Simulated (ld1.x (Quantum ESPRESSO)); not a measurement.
**A TM potential for curium, from input to tests**

Do these settings give a usable potential? It is generated, then checked for transferability, scattering, ghosts and hardness.

Program: ld1.x (Quantum ESPRESSO) 7.5. Reference atom: PBE, scalar-relativistic, spherical and spin-unpolarised. All values are calculated.

## Step 1: Settings

Typed settings, in words:

```json
{"element": "curium (Cm, Z = 96)", "type": "norm-conserving Troullier–Martins (Kleinman–Bylander form)", "frozen core": "[Rn]", "valence charge": "10", "reference configuration": "5f7 6d1 7s2 7p0", "partial waves": "7s (bound): rc 2.80 bohr; 7p (bound, empty): rc 3.20 bohr; 5f (bound): rc 1.30 bohr; 6d (bound): rc 3.95 bohr", "local potential": "the d channel", "core correction": "a·sin(br)/r model core inside 1.00 bohr"}
```

The nodes and maxima of the atom's own shells, from an earlier all-electron run, set the scale for the radii.

All-electron outer shells of the reference configuration (PBE, scalar-relativistic, ld1.x):

```csv
shell,level (eV),outermost node (bohr),outermost maximum (bohr)
6s,-56.05,0.72,1.23
6p,-25.95,0.82,1.49
5f,-6.80,0.40,0.91
7s,-4.53,1.60,3.23
6d,-2.01,0.98,2.25
7p,-1.11,2.06,4.82
```

## Step 2: The generation run

Contents of Cm.in:

```
 &input
   title='Cm', zed=96., rel=1, dft='PBE', iswitch=3,
   config='[Rn] 5f7 6d1 7s2 7p0',
   nld=4, rlderiv=4.30, eminld=-2.0, emaxld=5.0, deld=0.02
 /
 &inputp
   pseudotype=2, tm=.true., lloc=2,
   nlcc=.true., rcore=1.00,
   file_pseudopw='Cm.UPF', file_wfcaegen='ae.wfc', file_wfcncgen='nc.wfc', file_beta='beta', file_chi='chi'
 /
4
7S  1  0   2.00   0.00  2.80  2.80  0.0
7P  2  1   0.00   0.00  3.20  3.20  0.0
5F  4  3   7.00   0.00  1.30  1.30  0.0
6D  3  2   1.00   0.00  3.95  3.95  0.0
 &test
   configts(1)='5f7 6d1 7s2 7p0'
 /
```

Command:

```bash
ld1.x < Cm.in > Cm.out
```

What the program wrote to Cm.out (without the banner and most projector matrices):

```text
     Program LD1 v.7.5
     --------------------------- All-electron run ----------------------------

     Cm
     scalar relativistic calculation

     atomic number is 96.00
     dft =PBE   lsd =0 sic =0 latt =0  beta=0.20 tr2=1.0E-14
     Exchange-correlation= PBE
                           (   1   4   3   4   0   0   0)
     mesh =1295 r(mesh) = 100.54967 a.u. xmin = -7.00 dx = 0.01250
     1 Ry =  13.60569312 eV, c = 137.03599908

     n l     nl                  e(Ry)          e(Ha)          e(eV)
     1 0     1S 1( 2.00)     -9480.2851     -4740.1425   -128985.8495
     2 0     2S 1( 2.00)     -1802.1916      -901.0958    -24520.0662
     2 1     2P 1( 6.00)     -1471.7735      -735.8868    -20024.4991
     3 0     3S 1( 2.00)      -461.4382      -230.7191     -6278.1860
     3 1     3P 1( 6.00)      -370.7350      -185.3675     -5044.1065
     4 0     4S 1( 2.00)      -120.7101       -60.3550     -1642.3446
     4 1     4P 1( 6.00)       -91.1636       -45.5818     -1240.3438
     3 2     3D 1(10.00)      -297.6655      -148.8328     -4049.9459
     5 0     5S 1( 2.00)       -27.5122       -13.7561      -374.3226
     5 1     5P 1( 6.00)       -18.1903        -9.0951      -247.4914
     4 2     4D 1(10.00)       -63.3729       -31.6865      -862.2323
     6 0     6S 1( 2.00)        -4.1198        -2.0599       -56.0523
     5 2     5D 1(10.00)        -8.8965        -4.4482      -121.0430
     4 3     4F 1(14.00)       -34.5674       -17.2837      -470.3137
     6 1     6P 1( 6.00)        -1.9073        -0.9536       -25.9496
     5 3     5F 1( 7.00)        -0.4998        -0.2499        -6.7995
     6 2     6D 1( 1.00)        -0.1475        -0.0737        -2.0065
     7 0     7S 1( 2.00)        -0.3327        -0.1663        -4.5265
     7 1     7P 1( 0.00)        -0.0818        -0.0409        -1.1125

     final scf error:  4.9E-15 reached in  34 iterations

     Etot =  -62451.317556 Ry,  -31225.658778 Ha, -849693.461798 eV

     Ekin =   75031.873197 Ry,   37515.936599 Ha, 1020860.641167 eV
     Encl = -159527.234796 Ry,  -79763.617398 Ha,-2170478.601395 eV
     Eh   =   23064.046772 Ry,   11532.023386 Ha,  313802.342558 eV
     Exc  =   -1020.002730 Ry,    -510.001365 Ha,  -13877.844128 eV

     normalization and overlap integrals

     s(1S/1S) =  1.000000  <r> =   0.0128  <r2> =    0.0002  r(max) =   0.0075
     s(2S/2S) =  1.000000  <r> =   0.0536  <r2> =    0.0034  r(max) =   0.0450
     s(2P/2P) =  1.000000  <r> =   0.0506  <r2> =    0.0031  r(max) =   0.0392
     s(3S/3S) =  1.000000  <r> =   0.1385  <r2> =    0.0220  r(max) =   0.1285
     s(3P/3P) =  1.000000  <r> =   0.1439  <r2> =    0.0240  r(max) =   0.1318
     s(4S/4S) =  1.000000  <r> =   0.2986  <r2> =    0.1006  r(max) =   0.2860
     s(4P/4P) =  1.000000  <r> =   0.3237  <r2> =    0.1189  r(max) =   0.3082
     s(3D/3D) =  1.000000  <r> =   0.1312  <r2> =    0.0201  r(max) =   0.1079
     s(5S/5S) =  1.000000  <r> =   0.6128  <r2> =    0.4196  r(max) =   0.5831
     s(5P/5P) =  1.000000  <r> =   0.6923  <r2> =    0.5377  r(max) =   0.6526
     s(4D/4D) =  1.000000  <r> =   0.3351  <r2> =    0.1291  r(max) =   0.3082
     s(6S/6S) =  1.000000  <r> =   1.3433  <r2> =    2.0162  r(max) =   1.2345
     s(5D/5D) =  1.000000  <r> =   0.8043  <r2> =    0.7343  r(max) =   0.7303
     s(4F/4F) =  1.000000  <r> =   0.3275  <r2> =    0.1250  r(max) =   0.2653
     s(6P/6P) =  1.000000  <r> =   1.6819  <r2> =    3.1899  r(max) =   1.4891
     s(5F/5F) =  1.000000  <r> =   1.2305  <r2> =    1.8751  r(max) =   0.9145
     s(6D/6D) =  1.000000  <r> =   3.2064  <r2> =   12.6184  r(max) =   2.2494
     s(7S/7S) =  1.000000  <r> =   3.8264  <r2> =   16.6147  r(max) =   3.2322
     s(7P/7P) =  1.000000  <r> =   5.9891  <r2> =   41.5126  r(max) =   4.8218

     ------------------------ End of All-electron run ------------------------

     --------------------- Generating NC pseudopotential ---------------------

      Generating local pot.: lloc=2, matching radius rcloc =   3.9500

      Computing core charge for nlcc:

       r > 1.01 : true rho core
       r < 1.01 : rho core = a sin(br)/r    a=  26.86  b=   2.48

      Integrated core pseudo-charge :  21.20

      Wfc   7S  rcut= 2.817  Using Troullier-Martins method

      Wfc   7P  rcut= 3.192  Using Troullier-Martins method

      Wfc   5F  rcut= 1.298  Using Troullier-Martins method

     ------------------- End of pseudopotential generation -------------------

     [... the all-electron block is printed once more ...]


     Computing logarithmic derivative in   4.28200

       Warning: n=4, l=3 expected 0 nodes, found 1
       Setting wfc to zero for this iteration
       (This warning will only be printed once per wavefunction)

     Computing logarithmic derivative in   4.28200
     Computing the partial wave expansion
     R is outside the sphere for l=    0 j= 0.00
     R is outside the sphere for l=    1 j= 0.00
       no projector for channel:   2
     R is outside the sphere for l=    3 j= 0.00

     ---------------------- Testing the pseudopotential ----------------------

     Cm
     scalar relativistic calculation

     atomic number is 96.00   valence charge is 10.00
     dft =PBE   lsd =0 sic =0 latt =0  beta=0.20 tr2=1.0E-14
     mesh =1295 r(mesh) = 100.54967 xmin = -7.00 dx = 0.01250

     n l     nl             e AE (Ry)        e PS (Ry)    De AE-PS (Ry)
     4 3     5F   1( 7.00)       -0.49976       -0.49972       -0.00004
     3 2     6D   1( 1.00)       -0.14747       -0.14747        0.00000
     1 0     7S   1( 2.00)       -0.33269       -0.33269        0.00000
     2 1     7P   1( 0.00)       -0.08176       -0.08176       -0.00000

     eps = 2.4E-15  iter = 10

     Etot =  -62451.317556 Ry,  -31225.658778 Ha, -849693.461798 eV
     Etotps =   -92.293446 Ry,     -46.146723 Ha,   -1255.716301 eV

     Ekin =     107.532358 Ry,      53.766179 Ha,    1463.052257 eV
     Encl =    -116.751012 Ry,     -58.375506 Ha,   -1588.478435 eV
     Ehrt =      51.770992 Ry,      25.885496 Ha,     704.380236 eV
     Ecxc =     -53.641378 Ry,     -26.820689 Ha,    -729.828122 eV
     (Ecc =     -37.151358 Ry,     -18.575679 Ha,    -505.469981 eV)
     Epseu=     -81.204407 Ry,     -40.602203 Ha,   -1104.842237 eV

     ---------------------- End of pseudopotential test ----------------------
```

Wall time 2.9 s (1 thread of Neoverse-V1, shared host). This counts the later configuration tests of the new file too.

All-electron and pseudo partial waves u(r) = r·R(r), from the program's wave files:

| r (bohr) | 5f AE | 5f PS | 7s AE | 7s PS |
| --- | --- | --- | --- | --- |
| 0.198 | -0.4898 | 0.0249 | -0.1005 | 0.0163 |
| 0.395 | -0.0207 | 0.2655 | 0.1088 | 0.0333 |
| 0.593 | 0.6415 | 0.6997 | 0.1221 | 0.0519 |
| 0.790 | 0.9331 | 0.9576 | -0.1144 | 0.0729 |
| 0.988 | 0.9627 | 0.9691 | -0.2610 | 0.0976 |
| 1.185 | 0.8779 | 0.8780 | -0.2584 | 0.1269 |
| 1.383 | 0.7580 | 0.7580 | -0.1583 | 0.1628 |
| 1.580 | 0.6381 | 0.6381 | -0.0173 | 0.2065 |
| 1.778 | 0.5299 | 0.5299 | 0.1288 | 0.2597 |
| 1.975 | 0.4380 | 0.4380 | 0.2591 | 0.3214 |
| 2.173 | 0.3610 | 0.3610 | 0.3670 | 0.3888 |
| 2.370 | 0.2982 | 0.2982 | 0.4499 | 0.4545 |
| 2.568 | 0.2466 | 0.2466 | 0.5102 | 0.5105 |
| 2.765 | 0.2047 | 0.2047 | 0.5504 | 0.5504 |
| 2.963 | 0.1704 | 0.1704 | 0.5742 | 0.5742 |
| 3.160 | 0.1425 | 0.1425 | 0.5844 | 0.5844 |
| 3.358 | 0.1194 | 0.1194 | 0.5838 | 0.5838 |
| 3.555 | 0.1005 | 0.1005 | 0.5746 | 0.5746 |
| 3.753 | 0.0847 | 0.0847 | 0.5588 | 0.5588 |
| 3.950 | 0.0716 | 0.0716 | 0.5381 | 0.5381 |
| 4.148 | 0.0606 | 0.0606 | 0.5136 | 0.5136 |
| 4.345 | 0.0514 | 0.0514 | 0.4869 | 0.4869 |
| 4.542 | 0.0437 | 0.0437 | 0.4586 | 0.4586 |
| 4.740 | 0.0371 | 0.0371 | 0.4296 | 0.4296 |
| 4.938 | 0.0315 | 0.0315 | 0.4005 | 0.4005 |
| 5.135 | 0.0269 | 0.0269 | 0.3720 | 0.3720 |

## Step 3: Configuration tests

Contents of Cm.test.in:

```
 &input
   title='Cm', zed=96., rel=1, dft='PBE', iswitch=2,
   config='[Rn] 5f7 6d1 7s2 7p0'
 /
 &test
   file_pseudo='Cm.UPF', nconf=8,
   configts(1)='5f7 6d1 7s2 7p0',
   configts(2)='5f7 6d1 7s1 7p0',
   configts(3)='5f7 6d1 7s0 7p0',
   configts(4)='5f7 6d0 7s0 7p0',
   configts(5)='5f7 6d0 7s2 7p0',
   configts(6)='5f7 6d2 7s0 7p0',
   configts(7)='5f6 6d1 7s2 7p0',
   configts(8)='5f7 6d0 7s2 7p1'
 /
```

Command:

```bash
ld1.x < Cm.test.in > Cm.test.out
```

Cm.test.out, the pseudopotential blocks, each with the warnings that came before it:

```text
     Warning: n=4, l=3 expected 0 nodes, found 1
     ---------------------- Testing the pseudopotential ----------------------

     Cm
     scalar relativistic calculation

     atomic number is 96.00   valence charge is 10.00
     dft =PBE   lsd =0 sic =0 latt =0  beta=0.20 tr2=1.0E-14
     mesh =1295 r(mesh) = 100.54967 xmin = -7.00 dx = 0.01250

     n l     nl             e AE (Ry)        e PS (Ry)    De AE-PS (Ry)
     4 3     5F   1( 7.00)       -0.49976       -0.49972       -0.00004
     3 2     6D   1( 1.00)       -0.14747       -0.14747        0.00000
     1 0     7S   1( 2.00)       -0.33269       -0.33269        0.00000
     2 1     7P   1( 0.00)       -0.08176       -0.08176       -0.00000

     eps = 2.7E-15  iter = 10

     Etot =  -62451.317564 Ry,  -31225.658782 Ha, -849693.461907 eV
     Etotps =   -92.293446 Ry,     -46.146723 Ha,   -1255.716300 eV

     Ekin =     107.532358 Ry,      53.766179 Ha,    1463.052258 eV
     Encl =    -116.751012 Ry,     -58.375506 Ha,   -1588.478434 eV
     Ehrt =      51.770992 Ry,      25.885496 Ha,     704.380235 eV
     Ecxc =     -53.641378 Ry,     -26.820689 Ha,    -729.828122 eV
     (Ecc =     -37.151358 Ry,     -18.575679 Ha,    -505.469981 eV)
     Epseu=     -81.204407 Ry,     -40.602203 Ha,   -1104.842237 eV

     ---------------------- End of pseudopotential test ----------------------

     ---------------------- Testing the pseudopotential ----------------------

     Cm
     [...]
     n l     nl             e AE (Ry)        e PS (Ry)    De AE-PS (Ry)
     4 3     5F   1( 7.00)       -0.97118       -0.97527        0.00408
     3 2     6D   1( 1.00)       -0.57550       -0.57888        0.00338
     1 0     7S   1( 1.00)       -0.72665       -0.72892        0.00227
     2 1     7P   1( 0.00)       -0.40269       -0.41074        0.00805  !

     eps = 4.7E-15  iter = 12

     Etot =  -62450.792676 Ry,  -31225.396338 Ha, -849686.320443 eV
     Etotps =   -91.767163 Ry,     -45.883581 Ha,   -1248.555854 eV
     dEtot_ae =       0.524888 Ry
     dEtot_ps =       0.526283 Ry,   Delta E=      -0.001395 Ry

     [...]
     ---------------------- End of pseudopotential test ----------------------

     Warning: n=1, l=0 expected 0 nodes, found 1
     Warning: n=2, l=1 expected 0 nodes, found 1
     ---------------------- Testing the pseudopotential ----------------------

     Cm
     [...]
     n l     nl             e AE (Ry)        e PS (Ry)    De AE-PS (Ry)
     4 3     5F   1( 7.00)       -1.51824       -1.52146        0.00322
     3 2     6D   1( 1.00)       -1.06752       -1.07408        0.00656  !
     1 0     7S   1( 0.00)       -1.16813       -1.27503        0.10690  !
     2 1     7P   1( 0.00)       -0.77348       -0.87217        0.09869  !

     eps = 7.1E-15  iter =  9

     Etot =  -62449.849555 Ry,  -31224.924777 Ha, -849673.488621 eV
     Etotps =   -90.820152 Ry,     -45.410076 Ha,   -1235.671123 eV
     dEtot_ae =       1.468009 Ry
     dEtot_ps =       1.473293 Ry,   Delta E=      -0.005284 Ry

     [...]
     ---------------------- End of pseudopotential test ----------------------

     ---------------------- Testing the pseudopotential ----------------------

     Cm
     [...]
     n l     nl             e AE (Ry)        e PS (Ry)    De AE-PS (Ry)
     4 3     5F   1( 7.00)       -2.25652       -2.28877        0.03225  !
     3 2     6D   1( 0.00)       -1.69873       -1.71925        0.02051  !
     1 0     7S   1( 0.00)       -1.71064       -2.06734        0.35670  !
     2 1     7P   1( 0.00)       -1.22140       -1.22140        0.00000

     eps = 6.2E-16  iter =  7

     Etot =  -62448.472429 Ry,  -31224.236214 Ha, -849654.751864 eV
     Etotps =   -89.429760 Ry,     -44.714880 Ha,   -1216.753871 eV
     dEtot_ae =       2.845136 Ry
     dEtot_ps =       2.863686 Ry,   Delta E=      -0.018550 Ry

     [...]
     ---------------------- End of pseudopotential test ----------------------

     BEWARE! Errors in PS-KS equations
     Warning: n=3, l=2 expected 0 nodes, found 1
     ---------------------- Testing the pseudopotential ----------------------

     Cm
     [...]
     n l     nl             e AE (Ry)        e PS (Ry)    De AE-PS (Ry)
     4 3     5F   1( 7.00)       -1.07112       -1.34503        0.27390  !
     3 2     6D   1( 0.00)       -0.63821       -0.63821        0.00000
     1 0     7S   1( 2.00)       -0.77259       -0.77259        0.00000
     2 1     7P   1( 0.00)       -0.43051       -0.43051        0.00000

     eps = 3.7E-25  iter =  6

     Etot =  -62450.935394 Ry,  -31225.467697 Ha, -849688.262210 eV
     Etotps =   -48.111721 Ry,     -24.055861 Ha,    -654.593318 eV
     dEtot_ae =       0.382171 Ry
     dEtot_ps =      44.181724 Ry,   Delta E=     -43.799554 Ry

     [...]
     ---------------------- End of pseudopotential test ----------------------

     ---------------------- Testing the pseudopotential ----------------------

     Cm
     [...]
     n l     nl             e AE (Ry)        e PS (Ry)    De AE-PS (Ry)
     4 3     5F   1( 7.00)       -0.88214       -0.86950       -0.01264  !
     3 2     6D   1( 2.00)       -0.51963       -0.51982        0.00019
     1 0     7S   1( 0.00)       -0.68539       -0.68733        0.00194
     2 1     7P   1( 0.00)       -0.37819       -0.38044        0.00225

     eps = 5.0E-15  iter = 12

     Etot =  -62450.634297 Ry,  -31225.317149 Ha, -849684.165587 eV
     Etotps =   -91.607989 Ry,     -45.803995 Ha,   -1246.390191 eV
     dEtot_ae =       0.683267 Ry
     dEtot_ps =       0.685456 Ry,   Delta E=      -0.002190 Ry

     [...]
     ---------------------- End of pseudopotential test ----------------------

     BEWARE! Errors in PS-KS equations
     ---------------------- Testing the pseudopotential ----------------------

     Cm
     [...]
     n l     nl             e AE (Ry)        e PS (Ry)    De AE-PS (Ry)
     4 3     5F   1( 6.00)       -1.37055       -1.78541        0.41485  !
     3 2     6D   1( 1.00)       -0.72758       -0.82419        0.09661  !
     1 0     7S   1( 2.00)       -0.82060       -0.82060        0.00000
     2 1     7P   1( 0.00)       -0.45223       -0.45223        0.00000

     eps = 9.2E-15  iter = 30

     Etot =  -62450.394428 Ry,  -31225.197214 Ha, -849680.901994 eV
     Etotps =   -50.329191 Ry,     -25.164596 Ha,    -684.763531 eV
     dEtot_ae =       0.923137 Ry
     dEtot_ps =      41.964255 Ry,   Delta E=     -41.041118 Ry

     [...]
     ---------------------- End of pseudopotential test ----------------------

     BEWARE! Errors in PS-KS equations
     ---------------------- Testing the pseudopotential ----------------------

     Cm
     [...]
     n l     nl             e AE (Ry)        e PS (Ry)    De AE-PS (Ry)
     4 3     5F   1( 7.00)       -0.69333       -0.00759       -0.68574  !
     3 2     6D   1( 0.00)       -0.27773       -0.27773        0.00000
     1 0     7S   1( 2.00)       -0.43213       -0.03889       -0.39324  !
     2 1     7P   1( 1.00)       -0.14302       -0.01348       -0.12954  !

     eps = 8.3E-15  iter = 23

     Etot =  -62451.218355 Ry,  -31225.609178 Ha, -849692.112097 eV
     Etotps =   -37.295734 Ry,     -18.647867 Ha,    -507.434317 eV
     dEtot_ae =       0.099209 Ry
     dEtot_ps =      54.997711 Ry,   Delta E=     -54.898502 Ry

     [...]
     ---------------------- End of pseudopotential test ----------------------
```

3 tests gave no usable energy difference (5f7 6d0 7s2 7p0; 5f6 6d1 7s2 7p0; 5f7 6d0 7s2 7p1).

The tests as a table, with energies relative to 5f7 6d1 7s2 7p0. A star marks tests that logged a warning.

```csv
valence configuration,charge,ΔE all-electron (eV),error AE − PS (meV)
5f7 6d1 7s1 7p0,+1,7.141,-19
5f7 6d1 7s0 7p0 *,+2,19.973,-72
5f7 6d0 7s0 7p0,+3,38.710,-252
5f7 6d2 7s0 7p0,+1,9.296,-30
```

## Step 4: Logarithmic derivatives

Taken from the files of the generation run. The phase is arctan(r·u′/u) with u = r·R, unwrapped, with energies in Ry. A pole is an energy at which the radial function vanishes at the test radius. The pseudo phase is shifted by a multiple of π to meet the all-electron one at the reference energy. Levels narrower than the energy grid can be missing from the poles. The last column is the largest difference on the grid between −1 and +1 Ry.

| channel | radius (bohr) | reference (Ry) | poles AE | poles PS | window around the reference with phases within 0.05 rad (Ry) | largest difference near zero (rad) |
| --- | --- | --- | --- | --- | --- | --- |
| s | 4.28 | -0.33 | 0.17, 3.39 | -0.55, 0.19, 3.23 | -0.5 to 1.1 | 3.133 |
| p | 4.28 | -0.08 | -1.90, 1.02, 4.62 | 0.18, 1.38 | -1.8 to 0.0 | 3.068 |
| d | 4.28 | -0.15 | 0.06, 2.44 | 0.06, 2.47 | below 0.8 | 0.078 |
| f | 4.28 | -0.50 | -0.49, 1.71, 4.65 | -0.49, 1.75 | below 0.6 | 0.057 |

Phases (rad) along the scan:

| E (Ry) | s AE | s PS | p AE | p PS |
| --- | --- | --- | --- | --- |
| -2.00 | 1.380 | 4.521 | 1.362 | -1.751 |
| -1.52 | 1.337 | 4.478 | -1.773 | -1.784 |
| -1.04 | 1.238 | 4.377 | -1.832 | -1.842 |
| -0.56 | 0.651 | 3.448 | -1.967 | -1.978 |
| -0.08 | -1.420 | -1.416 | -2.719 | -2.719 |
| 0.40 | -1.649 | -1.640 | -4.426 | -7.374 |
| 0.88 | -1.800 | -1.778 | -4.676 | -7.744 |
| 1.36 | -2.248 | -2.118 | -4.783 | -7.850 |
| 1.84 | -4.175 | -4.046 | -4.893 | -7.917 |
| 2.32 | -4.544 | -4.534 | -5.196 | -7.987 |
| 2.80 | -4.646 | -4.652 | -7.151 | -8.111 |
| 3.28 | -4.702 | -4.719 | -7.658 | -8.661 |
| 3.76 | -4.745 | -4.785 | -7.769 | -10.547 |
| 4.24 | -4.790 | -4.920 | -7.823 | -10.838 |
| 4.72 | -4.858 | -6.769 | -7.862 | -10.928 |

## Step 5: Plane-wave convergence, by spherical Bessel functions

This step uses the generator's waves and projectors in a separate script. Basis: spherical Bessel functions vanishing at 20 bohr, q² up to the cutoff; potential fixed at the reference.

All-electron valence levels (Ry): 7s -0.3327, 7p -0.0818, 5f -0.4998, 6d -0.1475. The lowest levels of each channel (Ry) by cutoff; the last column sums, over occupied levels, occupation times the distance from the level at 400 Ry. A positive value at high cutoff is not a bound level.

| cutoff (Ry) | s #1 | s #2 | p #1 | f #1 | d #1 | Σ f·Δε (mRy) |
| --- | --- | --- | --- | --- | --- | --- |
| 8 | -0.4996 | -0.3305 | -0.0782 | 0.0956 | -0.1411 | 4178.3 |
| 15 | -0.5456 | -0.3322 | -0.0815 | 0.0956 | -0.1474 | 4168.5 |
| 30 | -0.5492 | -0.3327 | -0.0817 | 0.0956 | -0.1475 | 4167.5 |
| 45 | -0.5493 | -0.3327 | -0.0817 | 0.0955 | -0.1475 | 4166.9 |
| 60 | -0.5493 | -0.3327 | -0.0817 | 0.0947 | -0.1475 | 4160.9 |
| 90 | -0.5493 | -0.3327 | -0.0817 | -0.3843 | -0.1475 | 808.3 |
| 140 | -0.5493 | -0.3327 | -0.0817 | -0.4986 | -0.1475 | 8.2 |
| 160 | -0.5493 | -0.3327 | -0.0817 | -0.4996 | -0.1475 | 0.8 |
| 200 | -0.5493 | -0.3327 | -0.0817 | -0.4997 | -0.1475 | 0.6 |
| 400 | -0.5493 | -0.3327 | -0.0817 | -0.4997 | -0.1475 | 0.0 |

The sum stays within 10 mRy from 140 Ry and within 1 mRy from 160 Ry. The sum leaves out empty levels, which can need more. Ghost test: ghost state, bound below the all-electron valence or empty levels of the same l: s at -7.5 eV.

## Step 6: Summary of results

```
                                                quantity                                             value
               cutoffs for 10 and 1 mRy, occupied levels                                 140 Ry and 160 Ry
                                            bound ghosts                                     s at -7.47 eV
                            largest test error (AE − PS)  -252 meV, for 5f7 6d0 7s0 7p0 (3 tests unsolved)
largest phase difference near zero energy, channels read                                         3.133 rad
```

What this shows: It has a bound ghost (s), a state that the atom doesn't have, and that rules the file out. The worst unpolarised test, 5f7 6d0 7s0 7p0, is off by 252 meV on 38.7 eV; by total energies transferability rates as poor. Of the tests 3 gave no usable energy difference, which is a warning in itself. It counts as very hard, with 140 Ry needed at the looser tolerance. The slowest occupied level is 5f: taken alone it needs 160 Ry to come within 1 mRy, against 12 Ry for 6d. Of the channels read, s scatters worst near zero energy, by up to 3.13 rad. A step near π is an extra or missing state, not a misfit of shape. The pseudo curves have poles with no partner nearby in the atom's: s at -0.55 Ry, p at 0.18 Ry. At positive energy that is a spurious or a displaced resonance.
